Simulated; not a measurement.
**CaOs2: a trial structure relaxed**

The task: take a trial cell of CaOs2 to zero force and stress.

Method: DFT PBE, scalar-relativistic, plane waves, PAW.

1 further run of the same task is left out (it didn't finish).

### Step 1. The system as given

Symmetry: P4/mmm, No. 123, tetragonal system. Conventional cell: a = 2.904 Å, b = 2.904 Å, c = 5.991 Å, α = 90.00°, β = 90.00°, γ = 90.00°. Ca (site symmetry 4/mmm) is surrounded by 8 Os at 2.71 Å and 4 Ca at 2.90 Å. Around Os (site symmetry 4mm) lie 1 Os at 2.46 Å and 4 Ca at 2.71 Å.

Coordinates:

```cif
data_structure
_symmetry_space_group_name_H-M 'P 1'
_symmetry_Int_Tables_number 1
_cell_length_a 2.9035
_cell_length_b 2.9035
_cell_length_c 5.9907
_cell_angle_alpha 90.000
_cell_angle_beta 90.000
_cell_angle_gamma 90.000
_cell_volume 50.50
loop_
_atom_site_label
_atom_site_type_symbol
_atom_site_fract_x
_atom_site_fract_y
_atom_site_fract_z
_atom_site_occupancy
Ca1 Ca 0.00000 0.00000 0.00000 1
Os1 Os 0.50000 0.50000 0.29500 1
Os2 Os 0.50000 0.50000 0.70500 1
```

Recipe of the guess: species swapped into a database cell of Ga2Cu (P4/mmm, No. 123), with Os on the Ga sites and Ca on the Cu sites. Lengths come from tabulated atomic sizes and are only a guess.

### Step 2. A first look at the guess

The input, input.yaml:

```yaml
crystal:
  lattice:
    - [2.90351666, 0.0, 0.0]
    - [0.0, 2.90351666, 0.0]
    - [0.0, 0.0, 5.99068372]
  atoms:
    - { symbol: Ca, position: [0.0, 0.0, 0.0] }
    - { symbol: Os, position: [0.5, 0.5, 0.29499999] }
    - { symbol: Os, position: [0.5, 0.5, 0.70500001] }
basis:
  ecutwfc: 420
kpoints:
  mp_grid: { grid: [6, 6, 4] }
hamiltonian:
  xc: pbe
scf:
  occupations: { method: gaussian, width: 0.1 }
  lower_state_search: "off"
output:
  forces: true
  stress: true
  eigenvalues: true
```

Started as:

```console
> dft run input.yaml --threads 1 --pin off --max-ram 2048MiB --backend cpu --events-out ev --progress --plain --runs-dir out
```

The program printed, shortened:

```text
[...]
SCF converged after 7 iterations
Free energy (F): -24580.730774 eV
[...]
E sigma→0 (E₀):  -24580.723656 eV
Entropy (-TS):   -0.014236 eV (-4.745 meV/atom)
Fermi energy:    17.890295 eV
[...]
--- Forces (eV/Å), atoms counted from 1 ---
  atom   1  Ca     0.00000000     0.00000000     0.00000000
  atom   2  Os     0.00000000     0.00000000     5.68006283
  atom   3  Os     0.00000000     0.00000000    -5.68006283
[...]
--- Stress (GPa, compression-positive) ---
       18.250866       0.000000       0.000000
        0.000000      18.250866       0.000000
        0.000000       0.000000      21.891532
  P = ⅓ Tr σ = 19.4644 GPa (194.644 kbar)
--- Band table (eV; the first three rows and the last of 30) ---
  k-point 0: bands = ["-67.7839", "-67.7276", "-27.7185", "-27.0559", "-27.0559", "-26.9977", "-26.9836", "-26.9836", "-20.8368", "-2.1769", "-1.5218", "-1.5218", "10.6686", "13.1090", "13.6276", "13.7274", "14.5811", "16.6863", "16.6863", "17.4708", "18.3638", "18.3638", "18.7227", [...]
[...]
```

Wall time 1.5 s (1 thread of Intel Xeon Platinum 8488C (Sapphire Rapids), shared host); peak memory 0.39 GiB.

Read-out: pressure 19.5 GPa, largest force 5.68 eV/Å, gap on this mesh none (metal). A guess like this is first relaxed loosely on the coarse mesh.

### Step 3. Rough relaxation on the coarse mesh

input.yaml: that of step 2 with these lines changed.

```diff
@@ -22 +22,6 @@
   eigenvalues: true
+relax:
+  adjacent_minimum: "off"
+  f_tol: 0.04
+  max_steps: 70
+  cell: { stress_tol: 0.4 }
```

Started as:

```console
> dft run input.yaml --threads 1 --pin off --max-ram 2048MiB --backend cpu --events-out ev --progress --plain --runs-dir out
```

The program printed:

```text
Warning: RAYON_NUM_THREADS=1 ignored (pool sized by the plan → 1); use --threads N
Engine: dft, x86_64-unknown-linux-gnu
Pseudopotentials: kind: paw
Pseudopotential: Ca, paw, valence charge 10, recommended cutoff 420 eV (normal), Ca.paw
Pseudopotential: Os, paw, valence charge 16, recommended cutoff 420 eV (normal), Os.paw
Functional definition: PBE
  parameter kappa = 0.804
  parameter beta = 0.06672455060314922
  exchange = pbe_x(kappa = kappa, mu = beta*pi^2/3)
  correlation = pbe_c(beta = beta)
Crystal: 3 atoms, lattice volume = 50.504 Å³
Basis set: ecut = 420 eV, 961 PW (Γ), exchange–correlation on 40×40×90 points (8 copies of the dense FFT grid, shifted against one another)
Bands: 26, of which v1, the nominal top of the filled ones, is band 21 counted from 1 (20 counted from 0)
Symmetry: 16 space group operations
Space group: P4/mmm (ITA 123), of the structure as read, at distance tolerance 3.7e-5 Å
k-points: 30 of 144
Non-local potential: Ca, projectors of the file, l = 0: 3, l = 1: 2, l = 2: 2
Non-local potential: Os, projectors of the file, l = 0: 3, l = 1: 2, l = 2: 2, l = 3: 1
PAW form: soft (Blöchl's): semilocal exchange-correlation on the pseudo side does not see the compensation charge
PAW one-centre angular grid: Ca, 110 points (default); XC on 64 Gauss nodes
PAW one-centre angular grid: Os, 590 points (default); XC on 64 Gauss nodes
Initial density: superposition of atomic densities (neutral atoms: chi_scale 0, normalization atom), corrected by the library's trained network
Initial wavefunctions: pseudopotential atomic-orbital guess
Functional: x = pbe(κ = 0.804, μ = 0.2195149727645171), c = pbe(β = 0.06672455060314922)
SCF iter   1: F=—  HF=-24580.742340 eV  |F-HF|=—  |Δ(HF+E_count)|=         —  Δρ=1.66e-2  dr2=5.95e-2  ethr=1.77e-3  ⟨swp⟩=6.3  Hψ=3434  notcnv=0
preconditioner: auto → Kerker (q_TF=auto, 2.646 Å⁻¹)  [metal: Δε(μ)=0.073 eV  Ē_g=9.152 eV  σ=0.100 eV  W_gap=0.38  n_scr=16 (ndim 8)  ℏωp=25.6 eV  f_vac=0.000  D(μ)=2.47/eV (n_scr^D=16)]
SCF iter   2: F=—  HF=-24580.734487 eV  |F-HF|=—  |Δ(HF+E_count)|=   7.85e-3  Δρ=9.16e-3  dr2=1.99e-2  ethr=1.42e-4  ⟨swp⟩=1.0  Hψ=1020  notcnv=0
SCF iter   3: F=—  HF=-24580.731083 eV  |F-HF|=—  |Δ(HF+E_count)|=   3.40e-3  Δρ=1.34e-3  dr2=2.11e-3  ethr=4.74e-5  ⟨swp⟩=2.0  Hψ=991  notcnv=0
SCF iter   4: F=—  HF=-24580.730908 eV  |F-HF|=—  |Δ(HF+E_count)|=   1.75e-4  Δρ=6.94e-4  dr2=5.81e-4  ethr=5.02e-6  ⟨swp⟩=1.0  Hψ=764  notcnv=0
SCF iter   5: F=—  HF=-24580.730848 eV  |F-HF|=—  |Δ(HF+E_count)|=   5.97e-5  Δρ=1.63e-4  dr2=2.05e-5  ethr=1.38e-6  ⟨swp⟩=2.0  Hψ=956  notcnv=0
SCF iter   6: F=—  HF=-24580.730773 eV  |F-HF|=—  |Δ(HF+E_count)|=   7.51e-5  Δρ=4.83e-5  dr2=1.26e-6  ethr=4.89e-8  ⟨swp⟩=2.0  Hψ=1003  notcnv=0
SCF iter   7: F=-24580.730774 eV  HF=-24580.730774 eV  |F-HF|=1.48e-9  |Δ(HF+E_count)|=   3.65e-7  Δρ=9.68e-6  dr2=4.38e-8  ethr=2.38e-10  ⟨swp⟩=4.6  Hψ=3143  notcnv=0
SCF 1 converged in 7 iterations: F = -24580.730774 eV  dr2 = 4.38e-8
relax step   1: F+E_penalty+E_count = -24580.73077359 eV  Δ(F+E_penalty+E_count) = +0.000e0 eV  max|allowed force component| = 5.680e0 eV/Å  Δτ_max = 0.0000 Å  P = +19.464 GPa  Ω = 50.504 Å³  (7 SCF iters, dr2 threshold 1.00e-7 eV, accepted)
Crystal: 3 atoms, lattice volume = 54.410 Å³
Basis set: ecut = 420 eV, 1057 PW (Γ), exchange–correlation on 40×40×90 points (8 copies of the dense FFT grid, shifted against one another)
Initial density: handed on by an earlier stage of this run
Initial wavefunctions: those handed on with the density
SCF iter   1: F=—  HF=-24582.463227 eV  |F-HF|=—  |Δ(HF+E_count)|=         —  Δρ=3.31e-2  dr2=2.11e0  ethr=3.10e-3  ⟨swp⟩=5.6  Hψ=3054  notcnv=0
preconditioner: auto → Kerker (q_TF=auto, 2.613 Å⁻¹)  [metal: Δε(μ)=0.047 eV  Ē_g=9.411 eV  σ=0.100 eV  W_gap=0.26  n_scr=16 (ndim 8)  ℏωp=24.7 eV  f_vac=0.000  D(μ)=3.12/eV (n_scr^D=38)]
SCF iter   2: F=—  HF=-24582.273363 eV  |F-HF|=—  |Δ(HF+E_count)|=   1.90e-1  Δρ=1.45e-2  dr2=5.40e-1  ethr=3.10e-3  ⟨swp⟩=1.6  Hψ=1038  notcnv=0  defer=7
SCF iter   3: F=—  HF=-24582.205386 eV  |F-HF|=—  |Δ(HF+E_count)|=   6.80e-2  Δρ=4.61e-3  dr2=3.00e-2  ethr=1.29e-3  ⟨swp⟩=2.0  Hψ=966  notcnv=0  defer=13
SCF iter   4: F=—  HF=-24582.199863 eV  |F-HF|=—  |Δ(HF+E_count)|=   5.52e-3  Δρ=1.14e-3  dr2=8.81e-4  ethr=7.14e-5  ⟨swp⟩=1.7  Hψ=1006  notcnv=0  defer=13
SCF iter   5: F=—  HF=-24582.199792 eV  |F-HF|=—  |Δ(HF+E_count)|=   7.09e-5  Δρ=2.53e-4  dr2=3.40e-5  ethr=2.10e-6  ⟨swp⟩=2.2  Hψ=1079  notcnv=0  defer=13
SCF iter   6: F=—  HF=-24582.199726 eV  |F-HF|=—  |Δ(HF+E_count)|=   6.58e-5  Δρ=7.93e-5  dr2=4.04e-6  ethr=8.09e-8  ⟨swp⟩=2.0  Hψ=960  notcnv=0  defer=15
SCF iter   7: F=-24582.199727 eV  HF=-24582.199727 eV  |F-HF|=6.54e-8  |Δ(HF+E_count)|=   1.04e-6  Δρ=1.87e-5  dr2=2.54e-7  ethr=7.14e-10  ⟨swp⟩=5.4  Hψ=3106  notcnv=0
SCF 2 converged in 7 iterations: F = -24582.199727 eV  dr2 = 2.54e-7
relax step   2: F+E_penalty+E_count = -24582.19972717 eV  Δ(F+E_penalty+E_count) = -1.469e0 eV  max|allowed force component| = 1.629e0 eV/Å  Δτ_max = 0.1948 Å  P = +12.166 GPa  Ω = 54.410 Å³  energy of the carried Pulay correction = -9.693e-4 eV  (7 SCF iters, dr2 threshold 3.00e-7 eV, accepted)
Crystal: 3 atoms, lattice volume = 56.466 Å³
Basis set: ecut = 420 eV, 1065 PW (Γ), exchange–correlation on 40×40×90 points (8 copies of the dense FFT grid, shifted against one another)
iter 1 solved again at ethr=1.02e-4 eV; its pass at ethr=3.10e-3 eV (dr2=4.28e-2 eV) is discarded
SCF iter   1: F=—  HF=-24582.580984 eV  |F-HF|=—  |Δ(HF+E_count)|=         —  Δρ=1.06e-2  dr2=4.20e-2  ethr=1.02e-4  ⟨swp⟩=1.0  Hψ=4042  notcnv=0
preconditioner: auto → Kerker (q_TF=auto, 2.597 Å⁻¹)  [metal: Δε(μ)=0.038 eV  Ē_g=9.156 eV  σ=0.100 eV  W_gap=0.21  n_scr=16 (ndim 8)  ℏωp=24.2 eV  f_vac=0.000  D(μ)=2.10/eV (n_scr^D=16)]
SCF iter   2: F=—  HF=-24582.573808 eV  |F-HF|=—  |Δ(HF+E_count)|=   7.18e-3  Δρ=5.44e-3  dr2=1.65e-2  ethr=1.00e-4  ⟨swp⟩=1.0  Hψ=780  notcnv=0
SCF iter   3: F=—  HF=-24582.570259 eV  |F-HF|=—  |Δ(HF+E_count)|=   3.55e-3  Δρ=8.77e-4  dr2=1.13e-3  ethr=3.92e-5  ⟨swp⟩=2.1  Hψ=942  notcnv=0
SCF iter   4: F=—  HF=-24582.570062 eV  |F-HF|=—  |Δ(HF+E_count)|=   1.97e-4  Δρ=2.20e-4  dr2=4.19e-5  ethr=2.69e-6  ⟨swp⟩=2.0  Hψ=1001  notcnv=0
SCF iter   5: F=—  HF=-24582.569979 eV  |F-HF|=—  |Δ(HF+E_count)|=   8.29e-5  Δρ=5.91e-5  dr2=2.36e-6  ethr=9.98e-8  ⟨swp⟩=2.1  Hψ=989  notcnv=0
SCF iter   6: F=-24582.569979 eV  HF=-24582.569979 eV  |F-HF|=2.45e-8  |Δ(HF+E_count)|=   5.22e-7  Δρ=1.81e-5  dr2=2.11e-7  ethr=7.14e-10  ⟨swp⟩=5.1  Hψ=3042  notcnv=0
SCF 3 converged in 6 iterations: F = -24582.569979 eV  dr2 = 2.11e-7
relax step   3: F+E_penalty+E_count = -24582.56997927 eV  Δ(F+E_penalty+E_count) = -3.703e-1 eV  max|allowed force component| = 7.062e-1 eV/Å  Δτ_max = 0.0047 Å  P = +0.667 GPa  Ω = 56.466 Å³  energy of the carried Pulay correction = -1.451e-3 eV  (6 SCF iters, dr2 threshold 3.00e-7 eV, accepted)
[... 12 lines left out ...]
relax step   4: F+E_penalty+E_count = -24582.84457510 eV  Δ(F+E_penalty+E_count) = -2.746e-1 eV  max|allowed force component| = 2.675e-1 eV/Å  Δτ_max = 0.0528 Å  P = +0.911 GPa  Ω = 55.774 Å³  energy of the carried Pulay correction = -1.291e-3 eV  (6 SCF iters, dr2 threshold 3.00e-7 eV, accepted)
[... 12 lines left out ...]
relax step   5: F+E_penalty+E_count = -24582.94444878 eV  Δ(F+E_penalty+E_count) = -9.987e-2 eV  max|allowed force component| = 4.847e-1 eV/Å  Δτ_max = 0.0290 Å  P = +2.163 GPa  Ω = 54.323 Å³  energy of the carried Pulay correction = -9.485e-4 eV  (6 SCF iters, dr2 threshold 3.00e-7 eV, accepted)
[... 11 lines left out ...]
relax step   6: F+E_penalty+E_count = -24582.94900101 eV  Δ(F+E_penalty+E_count) = -4.552e-3 eV  max|allowed force component| = 1.703e-1 eV/Å  Δτ_max = 0.0103 Å  P = -1.703 GPa  Ω = 55.244 Å³  energy of the carried Pulay correction = -1.167e-3 eV  (6 SCF iters, dr2 threshold 3.00e-7 eV, accepted)
[... 11 lines left out ...]
relax step   7: F+E_penalty+E_count = -24582.95218560 eV  Δ(F+E_penalty+E_count) = -3.185e-3 eV  max|allowed force component| = 5.789e-3 eV/Å  Δτ_max = 0.0010 Å  P = -0.101 GPa  Ω = 54.814 Å³  energy of the carried Pulay correction = -1.066e-3 eV  (6 SCF iters, dr2 threshold 3.00e-7 eV, accepted)
[... 13 lines left out ...]
relax step   8: F+E_penalty+E_count = -24582.98411257 eV  Δ(F+E_penalty+E_count) = -3.193e-2 eV  max|allowed force component| = 1.150e-2 eV/Å  Δτ_max = 0.0000 Å  P = +0.937 GPa  Ω = 54.814 Å³  stress off target by 2.79e0 GPa  SCF on the basis re-selected at this cell (its energy is not comparable with the rows above)  (6 SCF iters)
[... 14 lines left out ...]
relax step   9: F+E_penalty+E_count = -24582.98867070 eV  Δ(F+E_penalty+E_count) = -4.558e-3 eV  max|allowed force component| = 8.309e-3 eV/Å  Δτ_max = 0.0052 Å  P = +0.301 GPa  Ω = 54.922 Å³  energy of the carried Pulay correction = -2.469e-5 eV  (6 SCF iters, dr2 threshold 3.00e-7 eV, accepted)
Basis set: ecut = 420 eV, 1085 PW (Γ), exchange–correlation on 40×40×100 points (8 copies of the dense FFT grid, shifted against one another)
iter 1 solved again at ethr=9.72e-6 eV; its pass at ethr=3.10e-3 eV (dr2=4.08e-3 eV) is discarded
SCF iter   1: F=—  HF=-24582.988687 eV  |F-HF|=—  |Δ(HF+E_count)|=         —  Δρ=1.39e-4  dr2=3.57e-7  ethr=9.72e-6  ⟨swp⟩=1.9  Hψ=4594  notcnv=0
eigensolver tolerance schedule: the retry pair's looser diagonalisation over-reported the residual by 11421.46 of it (diagonalisation noise at an unbounded share of the residual, at the tolerance the schedule requests for it); recorded, not acted on — ethr = c·dr2/N_el stays at c = 1.0e-1
preconditioner: auto → Kerker (q_TF=auto, 2.609 Å⁻¹)  [metal: Δε(μ)=0.059 eV  Ē_g=9.350 eV  σ=0.100 eV  W_gap=0.31  n_scr=16 (ndim 8)  ℏωp=24.5 eV  f_vac=0.000  D(μ)=2.96/eV (n_scr^D=26)]
SCF iter   2: F=—  HF=-24582.988686 eV  |F-HF|=—  |Δ(HF+E_count)|=   1.23e-6  Δρ=7.00e-5  dr2=8.53e-8  ethr=8.51e-10  ⟨swp⟩=3.0  Hψ=1678  notcnv=0
SCF iter   3: F=—  HF=-24582.988694 eV  |F-HF|=—  |Δ(HF+E_count)|=   8.05e-6  Δρ=2.93e-5  dr2=1.56e-8  ethr=2.03e-10  ⟨swp⟩=1.0  Hψ=780  notcnv=0
iter 4 did not close the SCF: its close was put off for the readings that it lacked (scf_convergence_deferred on its scf_iter line)
SCF iter   4: F=-24582.988695 eV  HF=-24582.988695 eV  |F-HF|=5.09e-11  |Δ(HF+E_count)|=   1.70e-6  Δρ=7.10e-7  dr2=1.96e-10  ethr=3.71e-11  ⟨swp⟩=1.9  Hψ=953  notcnv=0
iter 5 did not close the SCF: its close was put off for the readings that it lacked (scf_convergence_deferred on its scf_iter line)
SCF iter   5: F=-24582.988695 eV  HF=-24582.988695 eV  |F-HF|=1.09e-11  |Δ(HF+E_count)|=  8.73e-11  Δρ=3.22e-7  dr2=4.50e-11  ethr=1.00e-12  ⟨swp⟩=1.2  Hψ=798  notcnv=0
SCF iter   6: F=-24582.988695 eV  HF=-24582.988695 eV  |F-HF|=1.09e-11  |Δ(HF+E_count)|=  3.64e-12  Δρ=1.16e-7  dr2=5.32e-12  ethr=1.00e-12  ⟨swp⟩=2.0  Hψ=2020  notcnv=0
SCF 10 converged in 6 iterations: F = -24582.988695 eV  dr2 = 5.32e-12
relax step  10: F+E_penalty+E_count = -24582.98869531 eV  Δ(F+E_penalty+E_count) = -2.461e-5 eV  max|allowed force component| = 8.300e-3 eV/Å  Δτ_max = 0.0000 Å  P = +0.300 GPa  Ω = 54.922 Å³  stress off target by 3.85e-1 GPa  SCF on the basis re-selected at this cell (its energy is not comparable with the rows above)  (6 SCF iters)
basis re-selected at this cell: Δ(F+E_penalty+E_count) = -2.461e-5 eV, ΔP = -0.001 GPa vs the last step (what re-selecting the basis moved, of the pressure what is left beyond the Pulay correction that the steps carried, after the strain that the cell walked since its last selection, with what the two solves' SCF thresholds leave and, on support functions, any second-order correction that the steps lacked; it is no measure of the basis error at this ecutwfc). The dense FFT grid was sized anew with the basis: this SCF ran on 20×20×50 points, the steps before it on 20×20×48, so part of this shift can come from that change (see relax.cell in the input reference). This SCF's stress stands 3.85e-1 GPa from its target on what of the cell is left free (relax.cell.stress_tol is 4.00e-1 GPa) and its largest allowed force component is 8.30e-3 eV/Å (relax.f_tol is 4.00e-2 eV/Å): within both
SCF converged after 6 iterations
Free energy (F): -24582.988695 eV
Harris-Foulkes:  -24582.988695 eV  (|F-HF|=1.09e-11)
Internal energy: -24582.973914 eV  (E = F + TS)
E sigma→0 (E₀):  -24582.981305 eV
Entropy (-TS):   -0.014781 eV (-4.927 meV/atom)
Fermi energy:    16.544773 eV
--- Per-component energies (eV) ---
  E_band       = -446.026376
  E_kinetic    = 1404.014239
  E_local      = -3196.065813  (includes V_loc(G=0)·N_el)
  E_nonlocal   = 61.686844
  E_hartree    = 1252.657192
  E_xc         = -669.162618
  E_vxc        = -737.250589  (∫ρ·V_xc dr)
  E_paw        = -18882.096925  (= ΣΔE_a)
  E_vpaw       = -483.725337  (= ΣTr[D̂ρ^β])
  E_aug_tail   = -0.000155  (compensation charges beyond the density's cutoff)
  E_ewald      = -4554.006678
  E_smearing   = -0.014781  (= −TS)
  E_closure    = 0.000000  (closes the sum)
  Σ components = -24582.988695   (vs F -24582.988695, Δ=0.00e0)
--- Forces (eV/Å), atoms counted from 1 ---
  atom   1  Ca    -0.00000000     0.00000000     0.00000000
  atom   2  Os     0.00000000     0.00000000    -0.00829954
  atom   3  Os     0.00000000     0.00000000     0.00829954
  max |Σ_I F_I| component: 1.73e-18 eV/Å
--- Stress (GPa, compression-positive) ---
        0.257477       0.000000       0.000000
        0.000000       0.257477       0.000000
        0.000000       0.000000       0.385446
  P = ⅓ Tr σ = 0.3001 GPa (3.001 kbar)
--- Band table (eV; the first three rows and the last of 30) ---
  k-point 0: bands = ["-69.3233", "-69.2035", "-29.4064", "-28.4913", "-28.4913", "-28.3589", "-28.3589", "-28.1939", "-23.7274", "-4.6391", "-4.0361", "-4.0361", "8.8231", "11.3469", "11.8951", "12.0926", "12.9956", "14.9814", "15.3115", "15.3115", "16.3516", "18.0733", "18.0821", "18.0821", "18.1624", "18.5215"]
  k-point 1: bands = ["-69.3233", "-69.2035", "-29.4059", "-28.4913", "-28.4913", "-28.3589", "-28.3589", "-28.1947", "-23.7269", "-4.6412", "-4.0360", "-4.0360", "8.9777", "11.0586", "12.0916", "12.1025", "12.9800", "14.2485", "15.2836", "15.2836", "17.1692", "18.0749", "18.1685", "18.1685", "18.1782", "18.5195"]
  k-point 2: bands = ["-69.3233", "-69.2035", "-29.4054", "-28.4913", "-28.4913", "-28.3589", "-28.3589", "-28.1956", "-23.7265", "-4.6433", "-4.0360", "-4.0360", "9.1729", "10.7665", "12.1126", "12.3010", "12.9641", "13.7225", "15.2568", "15.2568", "17.7554", "18.0766", "18.1941", "18.2567", "18.2567", "18.5176"]
  k-point 29: bands = ["-69.2734", "-69.1550", "-29.3018", "-28.9036", "-28.9036", "-28.7522", "-28.7522", "-28.1171", "-23.2142", "-5.3684", "-5.3684", "-4.1538", "11.7247", "12.2450", "12.2450", "12.7617", "13.1538", "14.8356", "15.7524", "15.7524", "18.4774", "18.4774", "19.7985", "20.1474", "20.5892", "22.6842"]
--- Relaxed structure (8 steps of the walk, 8 accepted, 2 SCFs on fresh bases) ---
  F+E_penalty+E_count = -24582.98869531 eV   max|allowed force component| = 8.300e-3 eV/Å   (the final SCF, on the basis selected at the relaxed cell)
  cell:  # Å, volume = 54.9222 Å³
    - [2.7631658677934894, -6.0513153706460095e-34, 0.0]
    - [-1.3615459583953521e-33, 2.7631658677934894, 0.0]
    - [0.0, 0.0, 7.193391617211079]
  atoms:
    - { symbol: Ca, position: [1.0521400161116975e-33, -1.6617282802486504e-34, 1.544374393803412e-18] }
    - { symbol: Os, position: [0.5, 0.5, 0.33970139999713145] }
    - { symbol: Os, position: [0.5, 0.5, 0.6602986000028684] }
```

Run time: 19 s. Hardware: 1 thread of Intel Xeon Platinum 8488C (Sapphire Rapids), shared host; peak memory 0.41 GiB.

The steps of the relaxation:

```csv
step,E - E(step 1) (eV/cell),largest force component (eV/Å),pressure (GPa),volume (Å³)
1,0.0000,5.6801,19.46,50.50
2,-1.4690,1.6290,12.17,54.41
3,-1.8392,0.7062,0.67,56.47
4,-2.1138,0.2675,0.91,55.77
5,-2.2137,0.4847,2.16,54.32
6,-2.2182,0.1703,-1.70,55.24
7,-2.2214,0.0058,-0.10,54.81
8,-2.2533,0.0115,0.94,54.81
9,-2.2579,0.0083,0.30,54.92
10,-2.2579,0.0083,0.30,54.92
```

Step 1 is the start. Steps 8, 10 each repeat the geometry before them on a plane-wave basis chosen anew, so the energy can jump there without any move.

|  | before | after | change |
| --- | --- | --- | --- |
| a (Å) | 2.904 | 2.763 | -4.8 % |
| b (Å) | 2.904 | 2.763 | -4.8 % |
| c (Å) | 5.991 | 7.193 | +20.1 % |
| volume (Å³/atom) | 16.83 | 18.31 | +8.7 % |
| shortest distance (Å) | 2.456 | 2.306 | -6.1 % |
| space group (0.01 Å) | P4/mmm | P4/mmm | same |

Forces and stress were held to the start's 16 operations: a distortion of lower symmetry was not tested.

### Step 4. Spin check on a coarse mesh

The input, input.yaml:

```yaml
crystal:
  lattice:
    - [2.7631658678, 0.0, 0.0]
    - [0.0, 2.7631658678, 0.0]
    - [0.0, 0.0, 7.1933916172]
  atoms:
    - { symbol: Ca, position: [0.0, 0.0, 0.0] }
    - { symbol: Os, position: [0.5, 0.5, 0.3397014], spin: 1.0 }
    - { symbol: Os, position: [0.5, 0.5, 0.6602986], spin: 1.0 }
basis:
  ecutwfc: 420
kpoints:
  mp_grid: { grid: [6, 6, 4] }
hamiltonian:
  xc: pbe
scf:
  occupations: { method: gaussian, width: 0.1 }
  lower_state_search: "off"
output:
  forces: true
  stress: true
  eigenvalues: true
  populations: true
magnetization:
  spin_polarized: true
```

Started as:

```console
> dft run input.yaml --threads 1 --pin off --max-ram 2048MiB --backend cpu --events-out ev --progress --plain --runs-dir out
```

The program printed, shortened:

```text
[...]
SCF converged after 14 iterations
Magnetization: 0.0000 μB (21.0000 up, 21.0000 down)
Absolute magnetization: 0.0000 μB (∫|ρ↑−ρ↓|, with the PAW one-centre terms)
Spin contamination: 0.0000 ħ² per cell (⟨S²⟩ above its minimum at these occupations)
Per-site moments (μB) at R_I (Å): [(-1.938932265146946e-8, 1.1398059204675002), (7.080799829167451e-6, 0.951299749528339), (7.080799829116071e-6, 0.951299749528339)]
Free energy (F): -24582.988695 eV
[...]
E sigma→0 (E₀):  -24582.981305 eV
Entropy (-TS):   -0.014781 eV (-4.927 meV/atom)
Fermi energy:    16.544775 eV
[...]
--- Forces (eV/Å), atoms counted from 1 ---
  atom   1  Ca     0.00000000     0.00000000     0.00000000
  atom   2  Os     0.00000000     0.00000000    -0.00829993
  atom   3  Os     0.00000000     0.00000000     0.00829993
[...]
--- Stress (GPa, compression-positive) ---
        0.257365       0.000000       0.000000
        0.000000       0.257365       0.000000
        0.000000       0.000000       0.385457
  P = ⅓ Tr σ = 0.3001 GPa (3.001 kbar)
--- Band table (eV; the first three rows and the last of 60) ---
  k-point 0 ↑: bands = ["-69.3233", "-69.2035", "-29.4064", "-28.4913", "-28.4913", "-28.3589", "-28.3589", "-28.1939", "-23.7274", "-4.6391", "-4.0361", "-4.0361", "8.8231", "11.3469", "11.8951", "12.0926", "12.9956", "14.9814", "15.3115", "15.3115", "16.3516", "18.0733", "18.0821", [...]
--- Löwdin populations: 3 sites ---
  site symbol       q [e]    m [muB]
     0     Ca      8.7079    -0.0000
     1     Os     16.2008     0.0000
     2     Os     16.2008     0.0000
  spilling = 0.021206 (of n_electrons = 42.000000)
```

Run time: 5.9 s. Hardware: 1 thread of Intel Xeon Platinum 8488C (Sapphire Rapids), shared host; peak memory 0.42 GiB.

Site by site:

```csv
atom,Löwdin electrons
Ca1,8.71
Os2,16.20
Os3,16.20
```

The Löwdin counts miss 0.89 of the 42 electrons, which the atomic orbitals do not span, so they are no charges.

The same cell is solved with trial moments on Os. The largest site moment that stays is 0.00 μB and the cell's total 0.00 μB. The workflow keeps spin only above 0.25 μB on a site, so the next run goes without spin.

[end of part 1 of 2]
